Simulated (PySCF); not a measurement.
# C₆H₁₂O₂: a tour of settings, part 2 of 3

PySCF 2.14.0. Atoms count from 0. Earlier steps stand in the parts before.

## 4. Spin-spin couplings: WP04/6-31++G**

What the job is given:

```
{"job": {"kind": "j", "xc": "WP04", "basis": "6-31++G**"}, "charge": 0, "multiplicity": 1}
C     -2.882326    -0.628804    -0.361816
C     -1.545852    -0.346695    -1.044743
O     -0.422645    -0.559051    -0.218576
C     -0.275027     0.367594     0.834706
C      1.160447     0.293226     1.370130
C      2.109267     0.875205     0.337270
C      2.632468    -0.121916    -0.654469
O      2.374569     2.050386     0.308284
H     -3.084583     0.100558     0.418913
H     -2.870900    -1.622319     0.079746
H     -3.682002    -0.578502    -1.095532
H     -1.534612     0.684609    -1.430377
H     -1.404335    -1.035709    -1.881904
H     -0.974868     0.136055     1.650601
H     -0.482392     1.386973     0.476636
H      1.401157    -0.747951     1.578580
H      1.215966     0.884823     2.284282
H      1.789871    -0.677318    -1.061355
H      3.287142    -0.827040    -0.146108
H      3.183507     0.376555    -1.447305
```

Level: WP04/6-31++G** indirect spin-spin coupling, non-relativistic, gas phase.

The program printed:

```text
coarse grid: 16128 points
cycle   1  E = -395.1128816557  dE =  8.552e-01  |g| = 1.267e+00  |ddm| = 4.394e+00
cycle   2  E = -394.0650549358  dE =  1.048e+00  |g| = 2.533e+00  |ddm| = 7.637e+00
cycle   3  E = -395.4060377541  dE = -1.341e+00  |g| = 4.269e-01  |ddm| = 6.962e+00
cycle   4  E = -395.4435807705  dE = -3.754e-02  |g| = 1.585e-01  |ddm| = 7.715e-01
cycle   5  E = -395.4476730918  dE = -4.092e-03  |g| = 7.238e-02  |ddm| = 2.846e-01
cycle   6  E = -395.4487028112  dE = -1.030e-03  |g| = 9.597e-03  |ddm| = 8.029e-02
cycle   7  E = -395.4487214422  dE = -1.863e-05  |g| = 2.174e-03  |ddm| = 1.618e-02
cycle   8  E = -395.4487223726  dE = -9.304e-07  |g| = 7.793e-04  |ddm| = 4.526e-03
final grid: 154128 points
cycle   9  E = -395.3575216879  dE = -7.044e-05  |g| = 1.209e-02  |ddm| = 1.541e-01
cycle  10  E = -395.3574598435  dE =  6.184e-05  |g| = 2.109e-02  |ddm| = 3.671e-02
cycle  11  E = -395.3575524486  dE = -9.261e-05  |g| = 4.765e-03  |ddm| = 2.588e-02
cycle  12  E = -395.3575570441  dE = -4.595e-06  |g| = 4.953e-04  |ddm| = 5.304e-03
cycle  13  E = -395.3575570773  dE = -3.325e-08  |g| = 2.697e-04  |ddm| = 8.099e-04
cycle  14  E = -395.3575570913  dE = -1.392e-08  |g| = 4.220e-05  |ddm| = 4.257e-04
cycle  15  E = -395.3575570917  dE = -3.987e-10  |g| = 1.262e-05  |ddm| = 1.162e-04
converged SCF energy = -395.3575570917

Indirect spin-spin couplings (Hz)
  i      j    bonds     total        FC       PSO       DSO        SD
  0 C    1 C    1     48.752    49.090    -0.540     0.202         -
  0 C    2 O    2     -0.934    -1.058     0.125    -0.001         -
  0 C    3 C    3      0.997     0.993    -0.007     0.012         -
  0 C    4 C    4     -0.172    -0.161     0.032    -0.043         -
  0 C    8 H    1    151.392   149.790     0.943     0.658         -
  0 C    9 H    1    154.309   152.776     0.890     0.643         -
  0 C   10 H    1    149.922   148.320     0.997     0.606         -
  0 C   11 H    2     -0.701    -0.622     0.090    -0.169         -
  0 C   12 H    2     -2.432    -2.328     0.088    -0.193         -
  0 C   13 H    4      0.244     0.131    -0.103     0.216         -
  0 C   14 H    4      0.429     0.413     0.026    -0.010         -
  1 C    2 O    1     11.707    12.134    -0.281    -0.146         -
  1 C    3 C    2     -1.649    -1.410    -0.228    -0.011         -
  1 C    4 C    3      3.848     3.904     0.015    -0.071         -
  1 C    5 C    4     -0.156    -0.160     0.016    -0.012         -
  1 C    8 H    2     -5.298    -5.191     0.008    -0.115         -
  1 C    9 H    2     -5.689    -5.625     0.048    -0.112         -
  1 C   10 H    2     -0.280    -0.343     0.178    -0.115         -
  1 C   11 H    1    164.623   163.604     0.036     0.983         -
  1 C   12 H    1    173.749   172.775     0.032     0.943         -
  1 C   13 H    3     -0.171    -0.092     0.030    -0.109         -
  1 C   14 H    3      3.298     3.244    -0.111     0.165         -
  1 C   15 H    4     -0.443    -0.344     0.193    -0.291         -
  1 C   16 H    4      0.414     0.520     0.228    -0.334         -
  2 O    3 C    1     11.852    12.122    -0.116    -0.155         -
  2 O    4 C    2     -5.638    -5.687     0.078    -0.029         -
  2 O    5 C    3      0.280     0.275     0.045    -0.040         -
  2 O    6 C    4     -1.591    -1.592     0.031    -0.030         -
  2 O    8 H    3     -0.682    -0.620    -0.096     0.034         -
  2 O    9 H    3     -0.760    -0.724     0.004    -0.040         -
  2 O   10 H    3     -4.349    -4.592     0.005     0.238         -
  2 O   11 H    2     -1.563    -1.199    -0.436     0.072         -
  2 O   12 H    2    -10.790   -10.292    -0.503     0.005         -
  2 O   13 H    2     -3.256    -2.955    -0.361     0.060         -
  2 O   14 H    2     -1.684    -1.277    -0.459     0.053         -
  2 O   15 H    3     -2.072    -1.804    -0.139    -0.128         -
  2 O   16 H    3     -7.389    -7.505    -0.098     0.214         -
  2 O   17 H    5      0.766     0.735     0.406    -0.374         -
  3 C    4 C    1     50.183    50.524    -0.603     0.263         -
  3 C    5 C    2     -3.797    -3.658    -0.232     0.092         -
  3 C    6 C    3     -0.304    -0.295    -0.005    -0.004         -
  3 C    7 O    3     -1.253    -1.252    -0.009     0.007         -
  3 C    8 H    4      0.173     0.079    -0.193     0.287         -
  3 C   11 H    3      2.384     2.342    -0.053     0.094         -
  3 C   12 H    3      8.324     8.565     0.316    -0.557         -
  3 C   13 H    1    171.636   170.626    -0.039     1.049         -
  3 C   14 H    1    170.398   169.379    -0.081     1.100         -
  3 C   15 H    2     -6.887    -6.918     0.009     0.021         -
  3 C   16 H    2     -2.296    -2.390     0.069     0.025         -
  3 C   17 H    4     -0.303    -0.353    -0.097     0.147         -
  3 C   18 H    4     -0.201    -0.146     0.141    -0.197         -
  3 C   19 H    4     -0.201    -0.119     0.161    -0.243         -
  4 C    5 C    1     50.296    51.588    -1.596     0.303         -
  4 C    6 C    2      8.798     8.950    -0.171     0.019         -
  4 C    7 O    2     -0.610    -1.896     1.262     0.024         -
  4 C   11 H    4     -0.263    -0.212     0.123    -0.174         -
  4 C   13 H    2     -1.796    -1.749    -0.029    -0.019         -
  4 C   14 H    2     -2.746    -2.723    -0.027     0.005         -
  4 C   15 H    1    160.905   159.325     0.599     0.981         -
  4 C   16 H    1    162.135   160.581     0.614     0.941         -
  4 C   17 H    3     -0.139    -0.165    -0.134     0.160         -
  4 C   18 H    3     -0.203    -0.220    -0.017     0.035         -
  4 C   19 H    3      3.468     3.609     0.271    -0.411         -
  5 C    6 C    1     51.530    53.158    -1.895     0.268         -
  5 C    7 O    1     14.397    -2.894    17.393    -0.102         -
  5 C   13 H    3      6.549     6.593     0.255    -0.298         -
  5 C   14 H    3      2.804     2.620    -0.134     0.317         -
  5 C   15 H    2     -2.819    -2.532    -0.392     0.105         -
  5 C   16 H    2     -6.132    -5.945    -0.246     0.059         -
  5 C   17 H    2     -5.476    -5.366    -0.250     0.141         -
  5 C   18 H    2     -5.273    -5.232    -0.107     0.065         -
  5 C   19 H    2     -6.247    -5.864    -0.354    -0.029         -
  6 C    7 O    2     -0.377    -2.008     1.592     0.038         -
  6 C   13 H    4      0.552     0.639     0.234    -0.321         -
  6 C   15 H    3      0.094     0.010    -0.087     0.172         -
  6 C   16 H    3      1.976     2.107     0.277    -0.408         -
  6 C   17 H    1    154.079   152.563     0.744     0.772         -
  6 C   18 H    1    149.464   147.736     1.014     0.714         -
  6 C   19 H    1    156.066   154.563     0.811     0.692         -
  7 O   13 H    4     -0.345    -0.374    -0.140     0.169         -
  7 O   15 H    3     -1.396    -2.173     0.481     0.297         -
  7 O   16 H    3     -0.862    -1.293     0.422     0.009         -
  7 O   17 H    3     -2.623    -3.202     0.322     0.256         -
  7 O   18 H    3     -2.622    -3.091     0.227     0.243         -
  7 O   19 H    3     -0.517    -1.153     0.615     0.022         -
  8 H    9 H    2    -16.516   -15.940     2.040    -2.616         -
  8 H   10 H    2    -18.263   -17.673     2.123    -2.714         -
  8 H   11 H    3      4.563     4.626     0.175    -0.238         -
  8 H   12 H    3     12.592    13.576     1.868    -2.852         -
  8 H   13 H    5      0.490    -0.171    -1.592     2.253         -
  8 H   14 H    5      0.372     0.049    -0.750     1.073         -
  8 H   18 H    8     -0.193     0.003     0.503    -0.699         -
  8 H   19 H    8     -0.199    -0.003     0.486    -0.683         -
  9 H   10 H    2    -18.354   -17.715     2.153    -2.793         -
  9 H   11 H    3     11.347    12.311     1.865    -2.829         -
  9 H   12 H    3      3.082     3.237     0.399    -0.555         -
  9 H   13 H    5      0.211     0.004    -0.535     0.742         -
  9 H   14 H    5     -0.311     0.027     0.747    -1.085         -
  9 H   16 H    6     -0.157     0.021     0.449    -0.628         -
  9 H   19 H    8     -0.191    -0.002     0.472    -0.662         -
 10 H   11 H    3      0.863     0.990     0.384    -0.511         -
 10 H   12 H    3      2.686     2.747     0.264    -0.325         -
 10 H   13 H    5     -0.492    -0.176     0.714    -1.031         -
 10 H   14 H    5     -0.294    -0.040     0.561    -0.816         -
 10 H   15 H    6     -0.232     0.044     0.667    -0.943         -
 10 H   18 H    8     -0.200     0.006     0.519    -0.724         -
 10 H   19 H    8     -0.179    -0.007     0.429    -0.601         -
 11 H   12 H    2    -15.912   -15.409     1.589    -2.092         -
 11 H   14 H    4      0.747     0.025    -1.601     2.323         -
 11 H   15 H    5     -0.384    -0.012     0.885    -1.257         -
 11 H   16 H    5     -0.394    -0.122     0.666    -0.938         -
 11 H   18 H    7     -0.242     0.001     0.593    -0.837         -
 12 H   13 H    4     -1.130    -0.495     1.327    -1.962         -
 12 H   14 H    4     -1.035    -0.495     1.098    -1.638         -
 12 H   15 H    5     -0.280    -0.042     0.597    -0.835         -
 12 H   16 H    5     -0.236     0.183     1.007    -1.426         -
 12 H   17 H    7      0.321     0.013    -0.834     1.142         -
 13 H   14 H    2    -12.145   -11.790     1.353    -1.708         -
 13 H   15 H    3      3.140     3.213     0.239    -0.312         -
 13 H   16 H    3      3.758     3.616    -0.122     0.264         -
 13 H   17 H    5     -0.586    -0.243     0.758    -1.101         -
 13 H   18 H    5     -0.618    -0.297     0.800    -1.121         -
 14 H   15 H    3     10.593    11.464     1.723    -2.594         -
 14 H   16 H    3      1.219     1.223     0.216    -0.220         -
 14 H   18 H    5     -0.449    -0.053     0.911    -1.307         -
 14 H   19 H    5     -0.232    -0.009     0.464    -0.687         -
 15 H   16 H    2    -15.382   -14.942     1.766    -2.206         -
 15 H   18 H    4      1.086     0.629    -0.990     1.447         -
 15 H   19 H    4      0.559     1.029     1.086    -1.556         -
 16 H   17 H    4      0.500     1.042     1.149    -1.691         -
 16 H   18 H    4     -0.717    -0.399     0.721    -1.039         -
 16 H   19 H    4      1.188     1.760     1.242    -1.813         -
 17 H   18 H    2    -23.437   -23.046     1.908    -2.299         -
 17 H   19 H    2    -15.887   -15.307     1.980    -2.560         -
 18 H   19 H    2    -17.826   -17.275     2.113    -2.663         -
```

It took 38 s on 1 thread of AMD EPYC 7R13, shared host; peak memory 0.95 GiB.

The basis is not made for couplings: without tight functions at the nuclei these values are rough.

Couplings of 1 Hz or more over one to four bonds, nine at most for each number, with means over like pairs (isotopes 13C, 1H, 17O):

```csv
pair,bonds,J (Hz),Fermi contact (Hz),dihedral (°)
C3–H13,1,171.0,170.0,–
C1–H11,1,169.2,168.2,–
C4–H15,1,161.5,160.0,–
C6–H17,1,153.2,151.6,–
C0–H8,1,151.9,150.3,–
C5–C6,1,51.5,53.2,–
C4–C5,1,50.3,51.6,–
C3–C4,1,50.2,50.5,–
C0–C1,1,48.8,49.1,–
H17–H18,2,-19.0,-18.5,–
H8–H9,2,-17.7,-17.1,–
H11–H12,2,-15.9,-15.4,–
H15–H16,2,-15.4,-14.9,–
H13–H14,2,-12.1,-11.8,–
C4–C6,2,8.8,8.9,–
O2–H11,2,-6.2,-5.7,–
C5–H17,2,-5.7,-5.5,–
O2–C4,2,-5.6,-5.7,–
H13–H16,3,7.2,7.5,–
H8–H11,3,5.9,6.2,–
C3–H11,3,5.4,5.5,–
O2–H15,3,-4.7,-4.7,–
C5–H13,3,4.7,4.6,–
C1–C4,3,3.8,3.9,-163
H13–H15,3,2.2,2.2,70
O2–H8,3,-1.9,-2.0,–
O7–H17,3,-1.9,-2.5,–
O2–C6,4,-1.6,-1.6,–
```

Where two rows join the same classes of atoms, they are different kinds of pair (such as cis and trans), each a mean over its own pairs alone.

Means hide unlike values in this fixed geometry: O2–H11 from -10.8 to -1.6 Hz; H13–H16 from 3.8 to 10.6 Hz; H8–H11 from 0.9 to 12.6 Hz. They hold only if the pairs exchange fast.

The spin-dipole term was not solved, so all couplings lack that part.

The response was solved for the nuclei of C, H alone, so couplings that need other nuclei can be missing.

Quadrupole couplings from the field gradients of the same density:

```csv
atom,isotope,eQq/h (MHz),η
O7,17O,11.7,0.28
O2,17O,11.4,0.97
```

## 5. NMR shieldings: B97-D/3-21G in tetrahydrofuran

The job, as its differences from that of step 4:

```diff
@@ -1,2 +1,2 @@
-{"job": {"kind": "j", "xc": "WP04", "basis": "6-31++G**"}, "charge": 0, "multiplicity": 1}
+{"job": {"kind": "nmr", "xc": "B97-D", "basis": "3-21G", "solvent": "tetrahydrofuran", "pop": true}, "charge": 0, "multiplicity": 1}
 C     -2.882326    -0.628804    -0.361816
```

Method: GIAO B97-D/3-21G NMR shielding, non-relativistic, IEF-PCM tetrahydrofuran.

The program printed:

```text
coarse grid: 16128 points
cycle   1  E = -383.6534770024  dE =  6.118e-01  |g| = 1.000e+00  |ddm| = 4.182e+00
cycle   2  E = -382.9599611734  dE =  6.935e-01  |g| = 2.064e+00  |ddm| = 3.838e+00
cycle   3  E = -383.8230392360  dE = -8.631e-01  |g| = 3.518e-01  |ddm| = 3.108e+00
cycle   4  E = -383.8503635304  dE = -2.732e-02  |g| = 9.841e-02  |ddm| = 4.755e-01
cycle   5  E = -383.8517978599  dE = -1.434e-03  |g| = 4.776e-02  |ddm| = 1.366e-01
cycle   6  E = -383.8522256828  dE = -4.278e-04  |g| = 7.251e-03  |ddm| = 5.322e-02
cycle   7  E = -383.8522371366  dE = -1.145e-05  |g| = 2.043e-03  |ddm| = 7.821e-03
cycle   8  E = -383.8522381867  dE = -1.050e-06  |g| = 1.686e-04  |ddm| = 3.534e-03
final grid: 154128 points
cycle   9  E = -383.9084787631  dE = -3.930e-05  |g| = 4.400e-03  |ddm| = 2.956e-02
cycle  10  E = -383.9084707546  dE =  8.009e-06  |g| = 7.993e-03  |ddm| = 1.164e-02
cycle  11  E = -383.9084819652  dE = -1.121e-05  |g| = 1.081e-03  |ddm| = 8.643e-03
cycle  12  E = -383.9084821982  dE = -2.330e-07  |g| = 4.129e-04  |ddm| = 1.345e-03
cycle  13  E = -383.9084822277  dE = -2.948e-08  |g| = 8.848e-05  |ddm| = 4.909e-04
cycle  14  E = -383.9084822295  dE = -1.752e-09  |g| = 1.141e-05  |ddm| = 1.378e-04
cycle  15  E = -383.9084822295  dE = -2.967e-11  |g| = 4.366e-06  |ddm| = 2.097e-05
converged SCF energy = -383.9084822295

GIAO shielding tensors (ppm)
atom      isotropic    diamagn.    paramagn.     s11        s22        s33       span
  0 C      189.538     247.609     -58.071    174.757    190.365    203.491     28.734
  1 C      141.050     238.953     -97.903    110.461    125.395    187.295     76.834
  2 O      302.654     388.595     -85.941    262.830    308.578    336.554     73.724
  3 C      139.464     240.361    -100.897    112.151    128.977    177.263     65.112
  4 C      162.490     246.145     -83.655    146.648    160.891    179.930     33.282
  5 C       22.508     240.769    -218.261    -39.927    -19.134    126.584    166.511
  6 C      172.780     250.927     -78.147    150.282    160.479    207.579     57.297
  7 O     -212.179     398.219    -610.398   -713.631   -274.292    351.387   1065.018
  8 H       31.484      29.382       2.102     26.733     31.642     36.076      9.344
  9 H       32.035      29.264       2.771     28.158     30.207     37.741      9.583
 10 H       32.280      30.379       1.901     28.411     29.558     38.872     10.461
 11 H       29.424      29.468      -0.044     23.743     30.646     33.884     10.141
 12 H       28.670      30.124      -1.454     23.181     28.853     33.976     10.795
 13 H       28.571      30.456      -1.885     22.980     29.749     32.985     10.005
 14 H       29.694      29.883      -0.190     25.279     30.226     33.576      8.296
 15 H       30.080      30.501      -0.421     27.692     29.766     32.783      5.091
 16 H       31.213      32.840      -1.627     27.664     29.498     36.477      8.813
 17 H       30.059      27.432       2.627     25.509     30.714     33.955      8.446
 18 H       30.524      30.255       0.269     27.593     29.303     34.676      7.083
 19 H       31.529      31.193       0.336     28.268     29.104     37.214      8.946
```

Run time: 10 s. Hardware: 1 thread of AMD EPYC 7R13, shared host; peak memory 0.58 GiB.

No reference compound was run at this level, so shieldings alone are listed. Atoms listed in one row are averaged.

```
        atoms                                  environment  σ (ppm)
           C5                       ketone carbonyl carbon     22.5
           C3                          sp3 CH2 bonded to O    139.5
           C1                          sp3 CH2 bonded to O    141.1
           C4                      sp3 CH2 α to a carbonyl    162.5
           C6                methyl carbon α to a carbonyl    172.8
           C0                                methyl carbon    189.5
     H11, H12           hydrogen on an sp3 CH2 bonded to O    29.05
     H13, H14           hydrogen on an sp3 CH2 bonded to O    29.13
     H15, H16       hydrogen on an sp3 CH2 α to a carbonyl    30.65
H17, H18, H19  hydrogen on a methyl carbon α to a carbonyl    30.70
  H8, H9, H10                  hydrogen on a methyl carbon    31.93
           O7                                ketone oxygen   -212.2
           O2                                 ether oxygen    302.7
```

The run also stored atomic charges by several schemes (e):

| atoms | Mulliken | IAO | Hirshfeld | ESP fit |
| --- | --- | --- | --- | --- |
| C0 | -0.63 | -0.45 | -0.09 | -0.34 |
| C1 | -0.15 | -0.07 | 0.03 | 0.09 |
| O2 | -0.51 | -0.37 | -0.13 | -0.38 |
| C3 | -0.11 | -0.06 | 0.03 | 0.27 |
| C4 | -0.51 | -0.33 | -0.05 | -0.59 |
| C5 | 0.43 | 0.35 | 0.15 | 0.75 |
| C6 | -0.68 | -0.49 | -0.09 | -0.61 |
| O7 | -0.48 | -0.38 | -0.24 | -0.51 |

Mayer bond orders: C0–C1 0.92, C1–O2 0.89, O2–C3 0.88, C3–C4 0.91, C4–C5 0.84, C5–C6 0.88, C5–O7 1.88.

[end of part 2 of 3]
